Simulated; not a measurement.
# Ir3C: a trial structure relaxed, part 3 of 4

Where does Ir3C go from the start given, A15 type (Pm-3n, No. 223)?

DFT PBE, scalar-relativistic, plane waves, PAW.

## (4) Relaxing cell and atoms (candidate A)

Contents of input.yaml:

```yaml
crystal:
  lattice:
    - [4.8136321046, 0.0, 0.0]
    - [0.0, 4.8136321046, 0.0]
    - [0.0, 0.0, 4.8136321046]
  atoms:
    - { symbol: Ir, position: [0.0, 0.5, 0.25] }
    - { symbol: Ir, position: [0.0, 0.5, 0.75] }
    - { symbol: Ir, position: [0.25, 0.0, 0.5] }
    - { symbol: Ir, position: [0.75, 0.0, 0.5] }
    - { symbol: Ir, position: [0.5, 0.75, 0.0] }
    - { symbol: Ir, position: [0.5, 0.25, 0.0] }
    - { symbol: C, position: [0.0, 0.0, 0.0] }
    - { symbol: C, position: [0.5, 0.5, 0.5] }
basis:
  ecutwfc: 420
kpoints:
  mp_grid: { grid: [8, 8, 8] }
hamiltonian:
  xc: pbe
scf:
  occupations: { method: gaussian, width: 0.1 }
output:
  forces: true
  stress: true
  eigenvalues: true
  write_density: true
  write_potential: true
  elf: true
  volumetric_format: npy
relax:
  adjacent_minimum: "off"
  f_tol: 0.01
  max_steps: 80
  cell: { stress_tol: 0.05 }
```

Command:

```console
dft run input.yaml --threads 1 --pin off --max-ram 2560MiB --backend cpu --events-out ev --progress --plain --runs-dir out
```

What it wrote:

```text
Warning: RAYON_NUM_THREADS=1 ignored (pool sized by the plan → 1); use --threads N
Engine: dft, aarch64-unknown-linux-gnu
Pseudopotentials: kind: paw
Pseudopotential: Ir, paw, valence charge 17, recommended cutoff 420 eV (normal), Ir.paw
Pseudopotential: C, paw, valence charge 4, recommended cutoff 420 eV (normal), C.paw
Functional definition: PBE
  parameter kappa = 0.804
  parameter beta = 0.06672455060314922
  exchange = pbe_x(kappa = kappa, mu = beta*pi^2/3)
  correlation = pbe_c(beta = beta)
Crystal: 8 atoms, lattice volume = 111.537 Å³
Basis set: ecut = 420 eV, 2109 PW (Γ), exchange–correlation on 72×72×72 points (8 copies of the dense FFT grid, shifted against one another)
Bands: 66, of which v1, the nominal top of the filled ones, is band 55 counted from 1 (54 counted from 0)
Symmetry: 48 space group operations
Space group: Pm-3n (ITA 223), of the structure as read, at distance tolerance 4.8e-5 Å
k-points: 35 of 512
Non-local potential: Ir, projectors of the file, l = 0: 3, l = 1: 2, l = 2: 2, l = 3: 1
Non-local potential: C, projectors of the file, l = 0: 2, l = 1: 2, l = 2: 1
PAW form: soft (Blöchl's): semilocal exchange-correlation on the pseudo side does not see the compensation charge
PAW one-centre angular grid: Ir, 590 points (default); XC on 64 Gauss nodes
PAW one-centre angular grid: C, 110 points (default); XC on 64 Gauss nodes
Initial density: superposition of atomic densities (neutral atoms: chi_scale 0, normalization atom), corrected by the library's trained network
Initial wavefunctions: pseudopotential atomic-orbital guess
Functional: x = pbe(κ = 0.804, μ = 0.2195149727645171), c = pbe(β = 0.06672455060314922)
SCF iter   1: F=—  HF=-72097.728835 eV  |F-HF|=—  |Δ(HF+E_count)|=         —  Δρ=1.47e-2  dr2=2.52e-1  ethr=1.77e-3  ⟨swp⟩=5.1  Hψ=7141  notcnv=0
preconditioner: auto → Kerker (q_TF=auto, 2.722 Å⁻¹)  [metal: Δε(μ)=0.008 eV  Ē_g=5.605 eV  σ=0.100 eV  W_gap=0.04  n_scr=32 (ndim 8)  ℏωp=27.7 eV  f_vac=0.000  D(μ)=8.95/eV (n_scr^D=92)]
SCF iter   2: F=—  HF=-72097.703364 eV  |F-HF|=—  |Δ(HF+E_count)|=   2.55e-2  Δρ=7.97e-3  dr2=7.78e-2  ethr=2.29e-4  ⟨swp⟩=1.0  Hψ=2660  notcnv=0
SCF iter   3: F=—  HF=-72097.691628 eV  |F-HF|=—  |Δ(HF+E_count)|=   1.17e-2  Δρ=7.02e-4  dr2=5.21e-4  ethr=7.07e-5  ⟨swp⟩=2.0  Hψ=3062  notcnv=0  defer=1
SCF iter   4: F=—  HF=-72097.691554 eV  |F-HF|=—  |Δ(HF+E_count)|=   7.44e-5  Δρ=1.65e-4  dr2=2.88e-5  ethr=4.73e-7  ⟨swp⟩=2.1  Hψ=3214  notcnv=0  defer=1
SCF iter   5: F=—  HF=-72097.691508 eV  |F-HF|=—  |Δ(HF+E_count)|=   4.61e-5  Δρ=3.49e-5  dr2=1.10e-6  ethr=2.62e-8  ⟨swp⟩=2.5  Hψ=3204  notcnv=0  defer=8
SCF iter   6: F=-72097.691508 eV  HF=-72097.691508 eV  |F-HF|=1.07e-8  |Δ(HF+E_count)|=   1.66e-8  Δρ=6.69e-6  dr2=2.38e-8  ethr=9.09e-11  ⟨swp⟩=11.0  Hψ=14246  notcnv=0
SCF 1 converged in 6 iterations: F = -72097.691508 eV  dr2 = 2.38e-8
relax step   1: F+E_penalty+E_count = -72097.69150765 eV  Δ(F+E_penalty+E_count) = +0.000e0 eV  max|allowed force component| = 4.908e-17 eV/Å  Δτ_max = 0.0000 Å  P = +0.713 GPa  Ω = 111.537 Å³  (6 SCF iters, dr2 threshold 1.00e-7 eV, accepted)
Crystal: 8 atoms, lattice volume = 112.335 Å³
Basis set: ecut = 420 eV, 2205 PW (Γ), exchange–correlation on 72×72×72 points (8 copies of the dense FFT grid, shifted against one another)
Initial density: handed on by an earlier stage of this run
Initial wavefunctions: those handed on with the density
iter 1 solved again at ethr=1.47e-7 eV; its pass at ethr=3.10e-3 eV (dr2=1.62e-4 eV) is discarded
SCF iter   1: F=—  HF=-72097.690129 eV  |F-HF|=—  |Δ(HF+E_count)|=         —  Δρ=3.74e-4  dr2=1.84e-4  ethr=1.47e-7  ⟨swp⟩=2.0  Hψ=8891  notcnv=0
preconditioner: auto → Kerker (q_TF=auto, 2.719 Å⁻¹)  [metal: Δε(μ)=0.003 eV  Ē_g=5.588 eV  σ=0.100 eV  W_gap=0.02  n_scr=32 (ndim 8)  ℏωp=27.6 eV  f_vac=0.000  D(μ)=9.04/eV (n_scr^D=92)]
SCF iter   2: F=—  HF=-72097.690068 eV  |F-HF|=—  |Δ(HF+E_count)|=   6.05e-5  Δρ=1.96e-4  dr2=5.04e-5  ethr=1.47e-7  ⟨swp⟩=1.0  Hψ=2312  notcnv=0
iter 3 did not close the SCF: its close was put off for the readings that it lacked (scf_convergence_deferred on its scf_iter line)
SCF iter   3: F=-72097.690059 eV  HF=-72097.690059 eV  |F-HF|=1.72e-7  |Δ(HF+E_count)|=   9.30e-6  Δρ=2.87e-5  dr2=7.24e-7  ethr=4.58e-8  ⟨swp⟩=2.0  Hψ=3178  notcnv=0
iter 4 did not close the SCF: its close was put off for the readings that it lacked (scf_convergence_deferred on its scf_iter line)
SCF iter   4: F=-72097.690059 eV  HF=-72097.690059 eV  |F-HF|=1.39e-8  |Δ(HF+E_count)|=   9.57e-8  Δρ=5.63e-6  dr2=3.68e-8  ethr=6.58e-10  ⟨swp⟩=2.0  Hψ=3171  notcnv=0
iter 5 did not close the SCF: its close was put off for the readings that it lacked (scf_convergence_deferred on its scf_iter line)
SCF iter   5: F=-72097.690059 eV  HF=-72097.690059 eV  |F-HF|=4.37e-11  |Δ(HF+E_count)|=   3.14e-9  Δρ=1.08e-6  dr2=8.66e-10  ethr=3.35e-11  ⟨swp⟩=2.3  Hψ=3251  notcnv=0
SCF iter   6: F=-72097.690059 eV  HF=-72097.690059 eV  |F-HF|=1.46e-11  |Δ(HF+E_count)|=  7.28e-11  Δρ=2.17e-7  dr2=3.28e-11  ethr=1.00e-12  ⟨swp⟩=4.2  Hψ=10140  notcnv=0
SCF 2 converged in 6 iterations: F = -72097.690059 eV  dr2 = 3.28e-11
relax step   2: F+E_penalty+E_count = -72097.69005881 eV  Δ(F+E_penalty+E_count) = +1.449e-3 eV  max|allowed force component| = 4.626e-17 eV/Å  Δτ_max = 0.0000 Å  P = -1.030 GPa  Ω = 112.335 Å³  energy of the carried Pulay correction = -6.290e-4 eV  (6 SCF iters, dr2 threshold 8.00e-7 eV, rejected (line search))
Crystal: 8 atoms, lattice volume = 111.862 Å³
iter 1 solved again at ethr=5.54e-8 eV; its pass at ethr=3.10e-3 eV (dr2=6.09e-5 eV) is discarded
SCF iter   1: F=—  HF=-72097.692012 eV  |F-HF|=—  |Δ(HF+E_count)|=         —  Δρ=2.20e-4  dr2=6.30e-5  ethr=5.54e-8  ⟨swp⟩=2.0  Hψ=8728  notcnv=0
preconditioner: auto → Kerker (q_TF=auto, 2.721 Å⁻¹)  [metal: Δε(μ)=0.004 eV  Ē_g=5.616 eV  σ=0.100 eV  W_gap=0.02  n_scr=32 (ndim 8)  ℏωp=27.6 eV  f_vac=0.000  D(μ)=8.99/eV (n_scr^D=92)]
SCF iter   2: F=—  HF=-72097.691961 eV  |F-HF|=—  |Δ(HF+E_count)|=   5.13e-5  Δρ=1.15e-4  dr2=1.73e-5  ethr=5.54e-8  ⟨swp⟩=1.0  Hψ=2310  notcnv=0
SCF iter   3: F=—  HF=-72097.691960 eV  |F-HF|=—  |Δ(HF+E_count)|=   8.48e-7  Δρ=1.67e-5  dr2=2.40e-7  ethr=1.57e-8  ⟨swp⟩=2.0  Hψ=3193  notcnv=0
SCF iter   4: F=—  HF=-72097.691966 eV  |F-HF|=—  |Δ(HF+E_count)|=   5.81e-6  Δρ=3.22e-6  dr2=1.18e-8  ethr=2.18e-10  ⟨swp⟩=2.0  Hψ=3215  notcnv=0
SCF iter   5: F=—  HF=-72097.691966 eV  |F-HF|=—  |Δ(HF+E_count)|=  9.17e-10  Δρ=6.24e-7  dr2=2.76e-10  ethr=1.07e-11  ⟨swp⟩=2.4  Hψ=3274  notcnv=0
SCF iter   6: F=-72097.691966 eV  HF=-72097.691966 eV  |F-HF|=1.46e-11  |Δ(HF+E_count)|=  4.37e-11  Δρ=1.27e-7  dr2=1.11e-11  ethr=1.00e-12  ⟨swp⟩=5.0  Hψ=9354  notcnv=0
SCF 3 converged in 6 iterations: F = -72097.691966 eV  dr2 = 1.11e-11
relax step   3: F+E_penalty+E_count = -72097.69196570 eV  Δ(F+E_penalty+E_count) = -4.581e-4 eV  max|allowed force component| = 5.089e-17 eV/Å  Δτ_max = 0.0000 Å  P = -0.006 GPa  Ω = 111.862 Å³  energy of the carried Pulay correction = -2.567e-4 eV  (6 SCF iters, accepted)
Initial wavefunctions: pseudopotential atomic-orbital guess (no wavefunctions were taken with the density)
iter 1 solved again at ethr=1.41e-7 eV; its pass at ethr=3.10e-3 eV (dr2=1.55e-4 eV) is discarded
SCF iter   1: F=—  HF=-72097.692233 eV  |F-HF|=—  |Δ(HF+E_count)|=         —  Δρ=8.57e-6  dr2=1.78e-8  ethr=1.41e-7  ⟨swp⟩=3.0  Hψ=12759  notcnv=0
eigensolver tolerance schedule: the retry pair's looser diagonalisation over-reported the residual by 8667.28 of it (diagonalisation noise at 0.65 of the residual, at the tolerance the schedule requests for it); recorded, not acted on — ethr = c·dr2/N_el stays at c = 1.0e-1
preconditioner: auto → Kerker (q_TF=auto, 2.721 Å⁻¹)  [metal: Δε(μ)=0.004 eV  Ē_g=5.616 eV  σ=0.100 eV  W_gap=0.02  n_scr=32 (ndim 8)  ℏωp=27.6 eV  f_vac=0.000  D(μ)=8.98/eV (n_scr^D=92)]
SCF iter   2: F=—  HF=-72097.692193 eV  |F-HF|=—  |Δ(HF+E_count)|=   4.06e-5  Δρ=4.70e-6  dr2=4.43e-9  ethr=1.62e-11  ⟨swp⟩=2.8  Hψ=4421  notcnv=0
SCF iter   3: F=—  HF=-72097.692193 eV  |F-HF|=—  |Δ(HF+E_count)|=   3.23e-9  Δρ=5.71e-7  dr2=1.12e-10  ethr=4.03e-12  ⟨swp⟩=2.0  Hψ=4203  notcnv=0
iter 4 did not close the SCF: its close was put off for the readings that it lacked (scf_convergence_deferred on its scf_iter line)
SCF iter   4: F=-72097.692193 eV  HF=-72097.692193 eV  |F-HF|=0.00e0  |Δ(HF+E_count)|=  1.46e-11  Δρ=1.71e-7  dr2=1.31e-11  ethr=1.00e-12  ⟨swp⟩=1.0  Hψ=2310  notcnv=0
iter 5 did not close the SCF: its close was put off for the readings that it lacked (scf_convergence_deferred on its scf_iter line)
SCF iter   5: F=-72097.692193 eV  HF=-72097.692193 eV  |F-HF|=1.46e-11  |Δ(HF+E_count)|=    0.00e0  Δρ=2.52e-8  dr2=3.95e-13  ethr=1.00e-12  ⟨swp⟩=1.0  Hψ=2310  notcnv=0
iter 6 did not close the SCF: its close was put off for the readings that it lacked (scf_convergence_deferred on its scf_iter line)
SCF iter   6: F=-72097.692193 eV  HF=-72097.692193 eV  |F-HF|=1.46e-11  |Δ(HF+E_count)|=  2.91e-11  Δρ=3.49e-9  dr2=9.18e-15  ethr=1.00e-12  ⟨swp⟩=1.0  Hψ=2310  notcnv=0
iter 7 did not close the SCF: its close was put off for the readings that it lacked (scf_convergence_deferred on its scf_iter line)
SCF iter   7: F=-72097.692193 eV  HF=-72097.692193 eV  |F-HF|=2.91e-11  |Δ(HF+E_count)|=    0.00e0  Δρ=4.61e-10  dr2=2.08e-16  ethr=1.00e-12  ⟨swp⟩=1.0  Hψ=2310  notcnv=0
SCF iter   8: F=-72097.692193 eV  HF=-72097.692193 eV  |F-HF|=4.37e-11  |Δ(HF+E_count)|=  1.46e-11  Δρ=9.57e-11  dr2=8.12e-18  ethr=1.00e-12  ⟨swp⟩=2.0  Hψ=5549  notcnv=0
SCF 4 converged in 8 iterations: F = -72097.692193 eV  dr2 = 8.12e-18
relax step   4: F+E_penalty+E_count = -72097.69219265 eV  Δ(F+E_penalty+E_count) = -2.269e-4 eV  max|allowed force component| = 3.773e-17 eV/Å  Δτ_max = 0.0000 Å  P = -0.005 GPa  Ω = 111.862 Å³  stress off target by 5.17e-3 GPa  SCF on the basis re-selected at this cell (its energy is not comparable with the rows above)  (8 SCF iters)
basis re-selected at this cell: Δ(F+E_penalty+E_count) = -2.269e-4 eV, ΔP = +0.001 GPa vs the last step (what re-selecting the basis moved, of the pressure what is left beyond the Pulay correction that the steps carried, after the strain that the cell walked since its last selection, with what the two solves' SCF thresholds leave and, on support functions, any second-order correction that the steps lacked; it is no measure of the basis error at this ecutwfc). This SCF's stress stands 5.17e-3 GPa from its target on what of the cell is left free (relax.cell.stress_tol is 5.00e-2 GPa) and its largest allowed force component is 3.77e-17 eV/Å (relax.f_tol is 1.00e-2 eV/Å): within both
SCF converged after 8 iterations
Free energy (F): -72097.692193 eV
Harris-Foulkes:  -72097.692193 eV  (|F-HF|=4.37e-11)
Internal energy: -72097.647277 eV  (E = F + TS)
E sigma→0 (E₀):  -72097.669735 eV
Entropy (-TS):   -0.044916 eV (-5.615 meV/atom)
Fermi energy:    20.354453 eV
--- Per-component energies (eV) ---
  E_band       = -889.407561
  E_kinetic    = 3889.167437
  E_local      = -8268.891939  (includes V_loc(G=0)·N_el)
  E_nonlocal   = 501.213414
  E_hartree    = 3148.211939
  E_xc         = -1692.191197
  E_vxc        = -1903.706866  (∫ρ·V_xc dr)
  E_paw        = -55537.928132  (= ΣΔE_a)
  E_vpaw       = -1403.613829  (= ΣTr[D̂ρ^β])
  E_aug_tail   = 0.000344  (compensation charges beyond the density's cutoff)
  E_ewald      = -14137.229143
  E_smearing   = -0.044916  (= −TS)
  E_closure    = -0.000000  (closes the sum)
  Σ components = -72097.692193   (vs F -72097.692193, Δ=0.00e0)
--- Forces (eV/Å), atoms counted from 1 ---
  atom   1  Ir     0.00000000     0.00000000    -0.00000000
  atom   2  Ir    -0.00000000    -0.00000000     0.00000000
  atom   3  Ir     0.00000000    -0.00000000     0.00000000
  atom   4  Ir    -0.00000000     0.00000000    -0.00000000
  atom   5  Ir    -0.00000000    -0.00000000     0.00000000
  atom   6  Ir     0.00000000    -0.00000000    -0.00000000
  atom   7  C      0.00000000     0.00000000    -0.00000000
  atom   8  C      0.00000000    -0.00000000    -0.00000000
  max |Σ_I F_I| component: 3.06e-17 eV/Å
--- Stress (GPa, compression-positive) ---
       -0.005174       0.000000       0.000000
        0.000000      -0.005174       0.000000
        0.000000       0.000000      -0.005174
  P = ⅓ Tr σ = -0.0052 GPa (-0.052 kbar)
--- Band table (eV; the first three rows and the last of 35) ---
  k-point 0: bands = ["-72.0832", "-72.0635", "-72.0635", "-71.9638", "-71.9638", "-71.9638", "-29.8663", "-29.8663", "-29.7769", "-28.9801", "-28.9801", "-28.9801", "-28.7658", "-28.7658", "-28.7658", "-28.7560", "-28.7560", "-28.7560", "-28.6950", "-28.6950", "-28.6950", "-28.5192", "-28.5192", "-28.5192", "7.9979", "9.6431", "13.1623", "13.1623", "13.4964", "13.8137", "13.8137", "13.8137", "14.5819", "14.5819", "14.5819", "16.0078", "16.0078", "16.0078", "16.0116", "16.9121", "16.9121", "16.9121", "17.0079", "17.0079", "17.2690", "19.4769", "19.4769", "19.4769", "19.9569", "20.3698", "20.3698", "20.7845", "20.7845", "20.7845", "20.7861", "20.7861", "20.7861", "21.7621", "21.7621", "21.9996", "21.9996", "21.9996", "22.1137", "22.1137", "22.1137", "27.5841"]
  k-point 1: bands = ["-72.0815", "-72.0640", "-72.0607", "-71.9678", "-71.9638", "-71.9638", "-29.8646", "-29.8422", "-29.7567", "-28.9784", "-28.9784", "-28.9714", "-28.7799", "-28.7799", "-28.7740", "-28.7537", "-28.7405", "-28.7405", "-28.6982", "-28.6982", "-28.6973", "-28.5721", "-28.5194", "-28.5194", "8.0933", "9.6179", "13.0977", "13.1651", "13.5636", "13.8692", "13.8692", "13.9798", "14.5383", "14.6394", "14.6394", "15.6718", "15.8830", "15.8830", "16.0595", "16.9041", "17.0279", "17.0279", "17.0537", "17.1105", "17.5762", "19.3509", "19.4380", "19.4380", "19.9352", "20.1749", "20.2377", "20.6589", "20.6589", "20.7193", "20.7193", "20.8852", "20.9317", "21.1173", "21.4608", "22.0445", "22.0445", "22.0634", "22.0634", "22.5254", "22.6023", "26.9257"]
  k-point 2: bands = ["-72.0779", "-72.0655", "-72.0514", "-71.9793", "-71.9638", "-71.9638", "-29.8595", "-29.8265", "-29.6447", "-28.9741", "-28.9741", "-28.9466", "-28.7992", "-28.7926", "-28.7926", "-28.7471", "-28.7251", "-28.7251", "-28.7191", "-28.7050", "-28.7050", "-28.7040", "-28.5198", "-28.5198", "8.3594", "9.5401", "12.8341", "12.8915", "14.0224", "14.0224", "14.2259", "14.4466", "14.4989", "14.7405", "14.7405", "15.1281", "15.7553", "15.7553", "16.1948", "16.8664", "17.0166", "17.0996", "17.0996", "17.1828", "18.2618", "18.9617", "19.3739", "19.3739", "19.8165", "19.8884", "20.0017", "20.3800", "20.3800", "20.6476", "20.6476", "20.6548", "20.7956", "21.0367", "21.1084", "21.8860", "21.8860", "22.1422", "22.1422", "23.0857", "23.2124", "25.6113"]
  k-point 34: bands = ["-72.0171", "-72.0171", "-72.0171", "-72.0171", "-72.0171", "-72.0171", "-29.2087", "-29.2087", "-29.2087", "-29.2087", "-29.2087", "-29.2087", "-28.9223", "-28.9223", "-28.7902", "-28.7902", "-28.7902", "-28.7902", "-28.7902", "-28.7902", "-28.7373", "-28.7373", "-28.7373", "-28.7373", "9.7322", "9.7322", "14.3051", "14.3051", "14.3051", "14.3051", "14.3051", "14.3051", "15.7813", "15.7813", "15.7813", "15.7813", "15.7813", "15.7813", "16.9705", "16.9705", "16.9705", "16.9705", "16.9705", "16.9705", "17.2256", "17.2256", "17.2256", "17.2256", "19.4244", "19.4244", "19.4244", "19.4244", "19.4244", "19.4244", "19.6708", "19.6708", "20.3253", "20.3253", "20.3253", "20.3253", "20.3253", "20.3253", "24.9746", "24.9746", "24.9746", "24.9746"]
--- Relaxed structure (3 steps of the walk, 2 accepted, 1 SCFs on fresh bases) ---
  F+E_penalty+E_count = -72097.69219265 eV   max|allowed force component| = 3.773e-17 eV/Å   (the final SCF, on the basis selected at the relaxed cell)
  cell:  # Å, volume = 111.8619 Å³
    - [4.818303105661709, 3.2098832406453924e-34, -6.419766481290787e-35]
    - [6.419766481290787e-35, 4.818303105661709, 0.0]
    - [-6.419766481290787e-35, 0.0, 4.818303105661709]
  atoms:
    - { symbol: Ir, position: [3.6434807091943144e-36, 0.5, 0.25] }
    - { symbol: Ir, position: [1.976401063879313e-36, 0.5, 0.75] }
    - { symbol: Ir, position: [0.25, 1.9978907624321996e-35, 0.5] }
    - { symbol: Ir, position: [0.75, 8.074917031994564e-37, 0.5] }
    - { symbol: Ir, position: [0.5, 0.75, -1.1330931964250419e-36] }
    - { symbol: Ir, position: [0.5, 0.25, 5.3398644888996025e-37] }
    - { symbol: C, position: [-3.0248378720656994e-36, -1.693127764773051e-36, 5.33986448889962e-37] }
    - { symbol: C, position: [0.5, 0.5, 0.5] }
```

Run time: 68 s. Hardware: 1 thread of Arm Neoverse V2, shared host; peak memory 0.49 GiB.

Step by step:

| step | E - E(step 1) (eV/cell) | largest force component (eV/Å) | pressure (GPa) | volume (Å³) |
| --- | --- | --- | --- | --- |
| 1 | 0.0000 | 0.0000 | 0.71 | 111.54 |
| 2 | 0.0014 | 0.0000 | -1.03 | 112.33 |
| 3 | -0.0005 | 0.0000 | -0.01 | 111.86 |
| 4 | -0.0007 | 0.0000 | -0.01 | 111.86 |

Step 1 is the start. Step 4 repeats the geometry before it on a plane-wave basis chosen anew for that cell, so its energy need not be comparable with the rows above. Step 2 was tried and not accepted.

|  | before | after | change |
| --- | --- | --- | --- |
| a (Å) | 4.814 | 4.818 | +0.1 % |
| b (Å) | 4.814 | 4.818 | +0.1 % |
| c (Å) | 4.814 | 4.818 | +0.1 % |
| volume (Å³/atom) | 13.94 | 13.98 | +0.3 % |
| shortest distance (Å) | 2.407 | 2.409 | +0.1 % |
| space group (0.01 Å) | Pm-3n | Pm-3n | same |

Forces and stress were held to the start's 48 operations: a distortion of lower symmetry was not tested.

Density in a lattice plane of the grid's cell (edges 4.82 and 4.82 Å, at 0.000 of the third edge), which holds Ir and C.

Ten even steps from '0' (0.21 e/Å³) to '9' (8.99 e/Å³):
```
111000000000000000000011
110000000000000000000001
000000000000000000000000
000000000000000000000000
000000000000000000000000
000000000000000000000000
000012321100000112321000
001246764210001246764210
001479997410001479997410
002589998520002589998520
001479997410001479997410
001246764210001246764210
000012321100000112321000
000000000000000000000000
000000000000000000000000
000000000000000000000000
000000000000000000000000
110000000000000000000001
111000000000000000000011
111000000000000000000011
```
Columns run along the first of these edges and rows up along the second, over one cell in 24 and 20 even steps from the bottom left corner. Atoms in the plane (fractional): Ir at (0.25, 0.50), Ir at (0.75, 0.50), C at (1.00, 0.00).

ELF in the same plane.

Ten even steps from '0' (0.09) to '9' (0.80):
```
359984222233333222248995
899963112233333221136999
998632112223332221123689
654211112222222221111245
222111222222222222211122
221223333222222233332212
222356765322322356765322
323678887533333578887632
334786567743334776568743
335775357753335775357753
334786567743334776568743
323678887533333578887632
222356765322322356765322
221223333222222233332212
222111222222222222211122
654211112222222221111245
998632112223332221123689
899963112233333221136999
359984222233333222248995
027995222333333322259972
```
Columns run along the first of these edges and rows up along the second, over one cell in 24 and 20 even steps from the bottom left corner. Atoms in the plane (fractional): Ir at (0.25, 0.50), Ir at (0.75, 0.50), C at (1.00, 0.00).

Both are smooth fields of the valence electrons: close to the nuclei they are not physical.

Outside the cores ELF peaks at 0.82 in the shell around C, 0.6 Å from C.

## (5) Variant: ecutwfc 51.4 Ry, occupations.method tetrahedron_uncorrected, width left out

Contents of input.yaml:

```yaml
crystal:
  lattice:
    - [4.8183031057, 0.0, 0.0]
    - [0.0, 4.8183031057, 0.0]
    - [0.0, 0.0, 4.8183031057]
  atoms:
    - { symbol: Ir, position: [0.0, 0.5, 0.25] }
    - { symbol: Ir, position: [0.0, 0.5, 0.75] }
    - { symbol: Ir, position: [0.25, 0.0, 0.5] }
    - { symbol: Ir, position: [0.75, 0.0, 0.5] }
    - { symbol: Ir, position: [0.5, 0.75, 0.0] }
    - { symbol: Ir, position: [0.5, 0.25, 0.0] }
    - { symbol: C, position: [0.0, 0.0, 0.0] }
    - { symbol: C, position: [0.5, 0.5, 0.5] }
basis:
  ecutwfc: "51.4 Ry"
kpoints:
  mp_grid: { grid: [8, 8, 8] }
hamiltonian:
  xc: pbe
scf:
  occupations: { method: tetrahedron_uncorrected }
output:
  forces: true
  eigenvalues: true
  stress: true
```

Command:

```console
dft run input.yaml --threads 1 --pin off --max-ram 2560MiB --backend cpu --events-out ev --progress --plain --runs-dir out
```

What it wrote, cut to the lines that bear on the results:

```text
Warning: RAYON_NUM_THREADS=1 ignored (pool sized by the plan → 1); use --threads N
[...]
[... 4 set-up lines as earlier in the session ...]
[...]
Crystal: 8 atoms, lattice volume = 111.862 Å³
[...]
  atom   5  Ir    -0.00000000    -0.00000000     0.00000000
  atom   6  Ir     0.00000000     0.00000000     0.00000000
  atom   7  C     -0.00000000     0.00000000     0.00000000
  atom   8  C      0.00000000    -0.00000000     0.00000000
[...]
--- Stress (GPa, compression-positive) ---
        0.107377       0.000000       0.000000
       -0.000000       0.107377       0.000000
        0.000000       0.000000       0.107377
  P = ⅓ Tr σ = 0.1074 GPa (1.074 kbar)
--- Band table (eV; the first three rows and the last of 35) ---
[...]
```

Wall time 26 s (1 thread of Arm Neoverse V2, shared host); peak memory 0.66 GiB.

| run | ending | energy change | pressure (GPa) | gap (eV) | force (eV/Å) | cycles | time |
| --- | --- | --- | --- | --- | --- | --- | --- |
| step 4 | converged | 0 | 0.0 | 0.00 | 0.00 | - | 68 s |
| variant | converged | +7.5 meV/atom (σ→0) | 0.1 | 0.00 | 0.00 | 6 | 26 s |

Changing the cutoff and smearing moves the energy by +7.5 meV/atom (σ→0 values). More than one kind of setting changed, and this run alone doesn't tell their shares apart.

(Part 3 of 4 ends here.)
